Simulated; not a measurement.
# LiAu2: one candidate structure, part 3 of 3

Aim: relax LiAu2 from this start, Ti2Pd type (I4/mmm, No. 139), and see where it ends.

DFT PBE, scalar-relativistic, plane waves, PAW.

### 4 The relaxation

File input.yaml:

```yaml
crystal:
  lattice:
    - [-1.6491283599, 1.6491283599, 4.5335121577]
    - [1.6491283599, -1.6491283599, 4.5335121577]
    - [1.6491283599, 1.6491283599, -4.5335121577]
  atoms:
    - { symbol: Li, position: [0.0, 0.0, 0.0] }
    - { symbol: Au, position: [0.3445359544, 0.3445359544, 0.0] }
    - { symbol: Au, position: [0.6554640456, 0.6554640456, 0.0] }
basis:
  ecutwfc: 420
kpoints:
  mp_grid: { grid: [20, 20, 20] }
hamiltonian:
  xc: pbe
scf:
  occupations: { method: gaussian, width: 0.1 }
output:
  forces: true
  stress: true
  eigenvalues: true
relax:
  adjacent_minimum: "off"
  f_tol: 0.01
  max_steps: 80
  cell: { stress_tol: 0.05 }
```

Run with:

```console
dft run input.yaml --threads 1 --pin off --max-ram 2560MiB --backend cpu --events-out ev --progress --plain --runs-dir out
```

Standard output:

```text
Warning: RAYON_NUM_THREADS=1 ignored (pool sized by the plan → 1); use --threads N
basis.fft_grid_basis auto: the FFT boxes are laid along the combinations [[1, 0, 1], [0, 1, 1], [0, 0, 1]] of the cell's own vectors, 3.298, 3.298 and 5.098 Å long. The dense box has 24×24×36 points. Along the cell's own vectors, as sized, it would have 36×36×36, 2.25 times as many. Of the 16 symmetry operations that the crystal satisfies within crystal.symmetry.tolerance (time reversal apart; of a slab, those that keep its plane) the dense box along the cell's own vectors carries 16, and the one as laid loses 12 of those. basis.fft_grid_basis: typed keeps the cell's own vectors: state it where this run's energies or levels are differenced outside the engine with another run's, or held beside a run that keeps those vectors.
Engine: dft, x86_64-unknown-linux-gnu
Pseudopotentials: kind: paw
Pseudopotential: Li, paw, valence charge 3, recommended cutoff 420 eV (normal), Li.paw
Pseudopotential: Au, paw, valence charge 19, recommended cutoff 420 eV (normal), Au.paw
Functional definition: PBE
  parameter kappa = 0.804
  parameter beta = 0.06672455060314922
  exchange = pbe_x(kappa = kappa, mu = beta*pi^2/3)
  correlation = pbe_c(beta = beta)
Crystal: 3 atoms, lattice volume = 49.318 Å³
Basis set: ecut = 420 eV, 979 PW (Γ), FFT grids on a1+a3, a2+a3, a3, exchange–correlation on 48×48×72 points (8 copies of the dense FFT grid, shifted against one another)
Bands: 25, of which v1, the nominal top of the filled ones, is band 21 counted from 1 (20 counted from 0)
Symmetry: 16 space group operations
Space group: I4/mmm (ITA 139), of the structure as read, at distance tolerance 3.7e-5 Å
k-points: 641 of 8000
Non-local potential: Li, projectors of the file, l = 0: 3, l = 1: 2, l = 2: 1
Non-local potential: Au, projectors of the file, l = 0: 3, l = 1: 2, l = 2: 2, l = 3: 1
PAW form: soft (Blöchl's): semilocal exchange-correlation on the pseudo side does not see the compensation charge
PAW one-centre angular grid: Li, 110 points (default); XC on 64 Gauss nodes
PAW one-centre angular grid: Au, 590 points (default); XC on 64 Gauss nodes
Initial density: superposition of atomic densities (neutral atoms: chi_scale 0, normalization atom), corrected by the library's trained network
Initial wavefunctions: pseudopotential atomic-orbital guess
Functional: x = pbe(κ = 0.804, μ = 0.2195149727645171), c = pbe(β = 0.06672455060314922)
SCF iter   1: F=—  HF=-26504.456464 eV  |F-HF|=—  |Δ(HF+E_count)|=         —  Δρ=1.67e-3  dr2=1.19e-3  ethr=1.77e-3  ⟨swp⟩=5.3  Hψ=59290  notcnv=0
preconditioner: auto → Kerker (q_TF=auto, 2.646 Å⁻¹)  [metal: Δε(μ)=0.002 eV  Ē_g=9.358 eV  σ=0.100 eV  W_gap=0.01  n_scr=10 (ndim 8)  ℏωp=25.4 eV  f_vac=0.000  D(μ)=0.77/eV (n_scr^D=2)]
SCF iter   2: F=—  HF=-26504.457756 eV  |F-HF|=—  |Δ(HF+E_count)|=   1.29e-3  Δρ=9.30e-4  dr2=3.71e-4  ethr=2.89e-6  ⟨swp⟩=2.0  Hψ=28564  notcnv=0
SCF iter   3: F=—  HF=-26504.457816 eV  |F-HF|=—  |Δ(HF+E_count)|=   5.98e-5  Δρ=1.79e-4  dr2=2.51e-5  ethr=9.05e-7  ⟨swp⟩=2.0  Hψ=22634  notcnv=0
SCF iter   4: F=—  HF=-26504.457821 eV  |F-HF|=—  |Δ(HF+E_count)|=   5.43e-6  Δρ=5.01e-5  dr2=2.15e-6  ethr=6.13e-8  ⟨swp⟩=2.4  Hψ=22752  notcnv=0
SCF iter   5: F=—  HF=-26504.457821 eV  |F-HF|=—  |Δ(HF+E_count)|=   2.20e-7  Δρ=1.59e-5  dr2=1.92e-7  ethr=5.25e-9  ⟨swp⟩=2.4  Hψ=22690  notcnv=0
SCF iter   6: F=-26504.457821 eV  HF=-26504.457821 eV  |F-HF|=5.89e-9  |Δ(HF+E_count)|=   1.48e-8  Δρ=6.24e-6  dr2=2.03e-8  ethr=2.44e-10  ⟨swp⟩=5.7  Hψ=60977  notcnv=0
SCF 1 converged in 6 iterations: F = -26504.457821 eV  dr2 = 2.03e-8
relax step   1: F+E_penalty+E_count = -26504.45782082 eV  Δ(F+E_penalty+E_count) = +0.000e0 eV  max|allowed force component| = 7.967e-3 eV/Å  Δτ_max = 0.0000 Å  P = +0.202 GPa  Ω = 49.318 Å³  (6 SCF iters, dr2 threshold 1.00e-7 eV, accepted)
Crystal: 3 atoms, lattice volume = 49.547 Å³
Initial density: handed on by an earlier stage of this run
Initial wavefunctions: those handed on with the density
iter 1 solved again at ethr=3.92e-7 eV; its pass at ethr=3.10e-3 eV (dr2=1.61e-4 eV) is discarded
SCF iter   1: F=—  HF=-26504.457830 eV  |F-HF|=—  |Δ(HF+E_count)|=         —  Δρ=4.55e-4  dr2=2.17e-4  ethr=3.92e-7  ⟨swp⟩=2.3  Hψ=75313  notcnv=0
preconditioner: auto → Kerker (q_TF=auto, 2.644 Å⁻¹)  [metal: Δε(μ)=0.006 eV  Ē_g=9.317 eV  σ=0.100 eV  W_gap=0.03  n_scr=10 (ndim 8)  ℏωp=25.3 eV  f_vac=0.000  D(μ)=0.77/eV (n_scr^D=2)]
SCF iter   2: F=—  HF=-26504.457797 eV  |F-HF|=—  |Δ(HF+E_count)|=   3.23e-5  Δρ=2.45e-4  dr2=7.04e-5  ethr=3.92e-7  ⟨swp⟩=1.8  Hψ=21366  notcnv=0
SCF iter   3: F=—  HF=-26504.457778 eV  |F-HF|=—  |Δ(HF+E_count)|=   1.92e-5  Δρ=7.86e-5  dr2=9.21e-6  ethr=1.72e-7  ⟨swp⟩=1.9  Hψ=20038  notcnv=0
SCF iter   4: F=—  HF=-26504.457775 eV  |F-HF|=—  |Δ(HF+E_count)|=   2.71e-6  Δρ=3.10e-5  dr2=7.24e-7  ethr=2.25e-8  ⟨swp⟩=2.1  Hψ=21162  notcnv=0
SCF iter   5: F=-26504.457775 eV  HF=-26504.457775 eV  |F-HF|=1.64e-8  |Δ(HF+E_count)|=   1.32e-7  Δρ=1.01e-5  dr2=4.47e-8  ethr=5.42e-10  ⟨swp⟩=4.9  Hψ=61275  notcnv=0
SCF 2 converged in 5 iterations: F = -26504.457775 eV  dr2 = 4.47e-8
relax step   2: F+E_penalty+E_count = -26504.45777531 eV  Δ(F+E_penalty+E_count) = +4.551e-5 eV  max|allowed force component| = 6.740e-4 eV/Å  Δτ_max = 0.0005 Å  P = -0.203 GPa  Ω = 49.547 Å³  energy of the carried Pulay correction = -5.893e-5 eV  (5 SCF iters, dr2 threshold 2.22e-7 eV, accepted)
Crystal: 3 atoms, lattice volume = 49.432 Å³
iter 1 solved again at ethr=9.85e-8 eV; its pass at ethr=3.10e-3 eV (dr2=4.04e-5 eV) is discarded
SCF iter   1: F=—  HF=-26504.457887 eV  |F-HF|=—  |Δ(HF+E_count)|=         —  Δρ=2.25e-4  dr2=5.47e-5  ethr=9.85e-8  ⟨swp⟩=2.3  Hψ=75088  notcnv=0
preconditioner: auto → Kerker (q_TF=auto, 2.645 Å⁻¹)  [metal: Δε(μ)=0.006 eV  Ē_g=9.327 eV  σ=0.100 eV  W_gap=0.03  n_scr=10 (ndim 8)  ℏωp=25.3 eV  f_vac=0.000  D(μ)=0.77/eV (n_scr^D=2)]
SCF iter   2: F=—  HF=-26504.457887 eV  |F-HF|=—  |Δ(HF+E_count)|=   2.23e-7  Δρ=1.22e-4  dr2=1.76e-5  ethr=9.85e-8  ⟨swp⟩=1.5  Hψ=19700  notcnv=0
SCF iter   3: F=—  HF=-26504.457882 eV  |F-HF|=—  |Δ(HF+E_count)|=   4.72e-6  Δρ=3.79e-5  dr2=2.16e-6  ethr=4.29e-8  ⟨swp⟩=1.9  Hψ=20442  notcnv=0
SCF iter   4: F=—  HF=-26504.457882 eV  |F-HF|=—  |Δ(HF+E_count)|=   6.19e-7  Δρ=1.54e-5  dr2=1.77e-7  ethr=5.27e-9  ⟨swp⟩=2.2  Hψ=21435  notcnv=0
SCF iter   5: F=-26504.457882 eV  HF=-26504.457882 eV  |F-HF|=4.48e-9  |Δ(HF+E_count)|=   3.31e-8  Δρ=5.10e-6  dr2=1.17e-8  ethr=3.73e-10  ⟨swp⟩=4.0  Hψ=51025  notcnv=0
SCF 3 converged in 5 iterations: F = -26504.457882 eV  dr2 = 1.17e-8
relax step   3: F+E_penalty+E_count = -26504.45788178 eV  Δ(F+E_penalty+E_count) = -1.065e-4 eV  max|allowed force component| = 1.346e-4 eV/Å  Δτ_max = 0.0000 Å  P = -0.004 GPa  Ω = 49.432 Å³  energy of the carried Pulay correction = -2.952e-5 eV  (5 SCF iters, dr2 threshold 1.53e-7 eV, accepted)
Initial wavefunctions: pseudopotential atomic-orbital guess (no wavefunctions were taken with the density)
iter 1 solved again at ethr=4.89e-9 eV; its pass at ethr=3.10e-3 eV (dr2=2.01e-6 eV) is discarded
SCF iter   1: F=—  HF=-26504.457885 eV  |F-HF|=—  |Δ(HF+E_count)|=         —  Δρ=7.27e-5  dr2=7.26e-8  ethr=4.89e-9  ⟨swp⟩=4.7  Hψ=114635  notcnv=0
preconditioner: auto → Kerker (q_TF=auto, 2.645 Å⁻¹)  [metal: Δε(μ)=0.007 eV  Ē_g=9.330 eV  σ=0.100 eV  W_gap=0.04  n_scr=10 (ndim 8)  ℏωp=25.3 eV  f_vac=0.000  D(μ)=0.77/eV (n_scr^D=2)]
SCF iter   2: F=—  HF=-26504.457907 eV  |F-HF|=—  |Δ(HF+E_count)|=   2.25e-5  Δρ=3.69e-5  dr2=1.76e-8  ethr=1.77e-10  ⟨swp⟩=2.0  Hψ=23281  notcnv=0
SCF iter   3: F=—  HF=-26504.457911 eV  |F-HF|=—  |Δ(HF+E_count)|=   4.09e-6  Δρ=2.38e-6  dr2=7.80e-10  ethr=4.30e-11  ⟨swp⟩=1.0  Hψ=16041  notcnv=0
SCF iter   4: F=—  HF=-26504.457911 eV  |F-HF|=—  |Δ(HF+E_count)|=   1.36e-8  Δρ=6.67e-7  dr2=2.35e-10  ethr=1.90e-12  ⟨swp⟩=1.0  Hψ=16092  notcnv=0
SCF iter   5: F=-26504.457911 eV  HF=-26504.457911 eV  |F-HF|=7.28e-12  |Δ(HF+E_count)|=  4.98e-10  Δρ=6.74e-8  dr2=2.03e-12  ethr=1.00e-12  ⟨swp⟩=4.3  Hψ=71570  notcnv=0
SCF 4 converged in 5 iterations: F = -26504.457911 eV  dr2 = 2.03e-12
relax step   4: F+E_penalty+E_count = -26504.45791117 eV  Δ(F+E_penalty+E_count) = -2.939e-5 eV  max|allowed force component| = 1.279e-4 eV/Å  Δτ_max = 0.0000 Å  P = -0.005 GPa  Ω = 49.432 Å³  stress off target by 9.20e-3 GPa  SCF on the basis re-selected at this cell (its energy is not comparable with the rows above)  (5 SCF iters)
basis re-selected at this cell: Δ(F+E_penalty+E_count) = -2.939e-5 eV, ΔP = -0.000 GPa vs the last step (what re-selecting the basis moved, of the pressure what is left beyond the Pulay correction that the steps carried, after the strain that the cell walked since its last selection, with what the two solves' SCF thresholds leave and, on support functions, any second-order correction that the steps lacked; it is no measure of the basis error at this ecutwfc). This SCF's stress stands 9.20e-3 GPa from its target on what of the cell is left free (relax.cell.stress_tol is 5.00e-2 GPa) and its largest allowed force component is 1.28e-4 eV/Å (relax.f_tol is 1.00e-2 eV/Å): within both
SCF converged after 5 iterations
Free energy (F): -26504.457911 eV
Harris-Foulkes:  -26504.457911 eV  (|F-HF|=7.28e-12)
Internal energy: -26504.454051 eV  (E = F + TS)
E sigma→0 (E₀):  -26504.455981 eV
Entropy (-TS):   -0.003860 eV (-1.287 meV/atom)
Fermi energy:    14.377751 eV
--- Per-component energies (eV) ---
  E_band       = -686.824745
  E_kinetic    = 1232.513421
  E_local      = -4519.882787  (includes V_loc(G=0)·N_el)
  E_nonlocal   = 114.074291
  E_hartree    = 1893.800012
  E_xc         = -467.046922
  E_vxc        = -564.551058  (∫ρ·V_xc dr)
  E_paw        = -19434.491459  (= ΣΔE_a)
  E_vpaw       = -736.581546  (= ΣTr[D̂ρ^β])
  E_aug_tail   = 0.002870  (compensation charges beyond the density's cutoff)
  E_ewald      = -5323.423478
  E_smearing   = -0.003860  (= −TS)
  E_closure    = 0.000000  (closes the sum)
  Σ components = -26504.457911   (vs F -26504.457911, Δ=0.00e0)
--- Forces (eV/Å), atoms counted from 1 ---
  atom   1  Li     0.00000000     0.00000000    -0.00000000
  atom   2  Au     0.00000000     0.00000000    -0.00012795
  atom   3  Au     0.00000000    -0.00000000     0.00012795
  max |Σ_I F_I| component: 3.47e-18 eV/Å
--- Stress (GPa, compression-positive) ---
       -0.009202      -0.000000      -0.000000
       -0.000000      -0.009202      -0.000000
        0.000000       0.000000       0.004228
  P = ⅓ Tr σ = -0.0047 GPa (-0.047 kbar)
--- Band table (eV; the first three rows and the last of 641) ---
  k-point 0: bands = ["-90.7278", "-90.7175", "-42.2618", "-42.1745", "-42.1745", "-42.1226", "-42.1220", "-42.1220", "-31.0109", "6.4109", "9.1567", "9.1747", "10.2772", "10.5078", "10.6594", "10.6594", "10.7003", "11.1173", "11.1173", "12.0419", "16.2145", "16.9045", "23.6181", "23.6181", "23.8359"]
  k-point 1: bands = ["-90.7277", "-90.7176", "-42.2614", "-42.1752", "-42.1748", "-42.1237", "-42.1223", "-42.1219", "-31.0107", "6.4850", "9.2012", "9.2058", "10.2642", "10.4749", "10.5898", "10.6471", "10.6572", "11.1604", "11.1713", "12.0383", "16.2872", "16.9557", "23.0481", "23.2604", "23.4970"]
  k-point 2: bands = ["-90.7274", "-90.7178", "-42.2605", "-42.1772", "-42.1754", "-42.1284", "-42.1230", "-42.1199", "-31.0103", "6.7045", "9.2770", "9.3504", "10.1619", "10.4004", "10.4467", "10.6029", "10.6552", "11.2164", "11.2648", "12.0335", "16.5037", "17.1086", "21.9051", "22.5411", "23.0851"]
  k-point 640: bands = ["-90.7250", "-90.7203", "-42.1972", "-42.1878", "-42.1807", "-42.1807", "-42.1157", "-42.1157", "-31.0107", "7.4337", "8.7667", "8.9567", "9.8375", "9.9987", "9.9987", "10.7954", "10.8064", "11.9226", "12.1250", "12.1250", "12.5112", "20.3868", "20.3868", "22.9628", "26.1410"]
--- Relaxed structure (3 steps of the walk, 3 accepted, 1 SCFs on fresh bases) ---
  F+E_penalty+E_count = -26504.45791117 eV   max|allowed force component| = 1.279e-4 eV/Å   (the final SCF, on the basis selected at the relaxed cell)
  cell:  # Å, volume = 49.4321 Å³
    - [-1.6498587736574493, 1.6498587736574493, 4.540001100888377]
    - [1.6498587736574493, -1.6498587736574493, 4.540001100888377]
    - [1.6498587736574493, 1.6498587736574493, -4.540001100888377]
  atoms:
    - { symbol: Li, position: [7.78492220629333e-24, 7.784922206232352e-24, -3.8776176700163027e-35] }
    - { symbol: Au, position: [0.34447781999663357, 0.34447781999663357, 9.898594116708926e-35] }
    - { symbol: Au, position: [0.6555221800033667, 0.6555221800033667, 9.537356137018085e-35] }
```

Run time: 69 s. Hardware: 1 thread of Intel Xeon 6975P-C (Granite Rapids), shared host; peak memory 0.87 GiB.

Step by step:

| step | energy from step 1 (eV/cell) | largest force component (eV/Å) | pressure (GPa) | volume (Å³) |
| --- | --- | --- | --- | --- |
| 1 | 0.0000 | 0.0080 | 0.20 | 49.32 |
| 2 | 0.0000 | 0.0007 | -0.20 | 49.55 |
| 3 | -0.0001 | 0.0001 | 0.00 | 49.43 |
| 4 | -0.0001 | 0.0001 | 0.00 | 49.43 |

Step 1 is the start. Step 4 repeats the geometry before it on a plane-wave basis chosen anew for that cell, so its energy need not be comparable with the rows above.

Lengths and angles in the start's conventional setting:

|  | before | after | change |
| --- | --- | --- | --- |
| a (Å) | 3.298 | 3.300 | 0.0 % |
| b (Å) | 3.298 | 3.300 | 0.0 % |
| c (Å) | 9.067 | 9.080 | +0.1 % |
| volume (Å³/atom) | 16.44 | 16.48 | +0.2 % |
| shortest distance (Å) | 2.725 | 2.727 | +0.1 % |
| space group (0.01 Å) | I4/mmm | I4/mmm | same |

Forces and stress were held to the start's 16 operations: a distortion of lower symmetry was not tested.

### 5 Changing settings: xc_grid 4

File input.yaml:

```yaml
crystal:
  lattice:
    - [-1.6498587737, 1.6498587737, 4.5400011009]
    - [1.6498587737, -1.6498587737, 4.5400011009]
    - [1.6498587737, 1.6498587737, -4.5400011009]
  atoms:
    - { symbol: Li, position: [0.0, 0.0, 0.0] }
    - { symbol: Au, position: [0.34447782, 0.34447782, 0.0] }
    - { symbol: Au, position: [0.65552218, 0.65552218, 0.0] }
basis:
  ecutwfc: 420
  xc_grid: 4
kpoints:
  mp_grid: { grid: [20, 20, 20] }
hamiltonian:
  xc: pbe
scf:
  occupations: { method: gaussian, width: 0.1 }
output:
  forces: true
  eigenvalues: true
  stress: true
```

Run with:

```console
dft run input.yaml --threads 1 --pin off --max-ram 2560MiB --backend cpu --events-out ev --progress --plain --runs-dir out
```

Standard output, shortened:

```text
Warning: RAYON_NUM_THREADS=1 ignored (pool sized by the plan → 1); use --threads N
[...]
Pseudopotentials: kind: paw
Pseudopotential: Li, paw, valence charge 3, recommended cutoff 420 eV (normal), Li.paw
Pseudopotential: Au, paw, valence charge 19, recommended cutoff 420 eV (normal), Au.paw
Functional definition: PBE
[...]
Crystal: 3 atoms, lattice volume = 49.432 Å³
[...]
Fermi energy:    14.377755 eV
[...]
--- Forces (eV/Å), atoms counted from 1 ---
  atom   1  Li     0.00000000    -0.00000000    -0.00000000
  atom   2  Au    -0.00000000     0.00000000    -0.00010280
  atom   3  Au    -0.00000000     0.00000000     0.00010280
[...]
--- Stress (GPa, compression-positive) ---
       -0.008843       0.000000       0.000000
        0.000000      -0.008843       0.000000
        0.000000      -0.000000       0.004411
  P = ⅓ Tr σ = -0.0044 GPa (-0.044 kbar)
--- Band table (eV; the first three rows and the last of 641) ---
[... band rows left out ...]
[...]
```

Wall time 15 s (1 thread of Intel Xeon 6975P-C (Granite Rapids), shared host); peak memory 0.85 GiB.

```
    run     ending  energy change  pressure (GPa)  gap (eV)  force (eV/Å)  cycles  time
 step 4  converged              0             0.0      0.00          0.00       -  69 s
variant  converged   0.0 meV/atom             0.0      0.00          0.00       6  15 s
```

Changing the numerical grids leaves the energy as it was (0.0 meV/atom).

### 6 Results

The summary covers parts 1 to 3. Changes of volume or cell count from the first structure of part 1.

Formation energies count from the elements, computed with the same settings in runs not shown here.

| quantity | value |
| --- | --- |
| cell (conventional) | a = 3.300 Å, b = 3.300 Å, c = 9.080 Å, α = 90.00°, β = 90.00°, γ = 90.00° |
| space group | I4/mmm (No. 139) |
| volume | 16.48 Å³/atom |
| gap on the mesh | none (metal) |
| formation energy from the elements | -0.372 eV/atom |

**Reading.** The space group stayed I4/mmm, and from the first guess the volume went from 17.87 to 16.48 Å³/atom. With -0.37 eV/atom it lies under the elements, which doesn't yet make it stable against other compounds of them. Spin-orbit coupling is left out for Au.
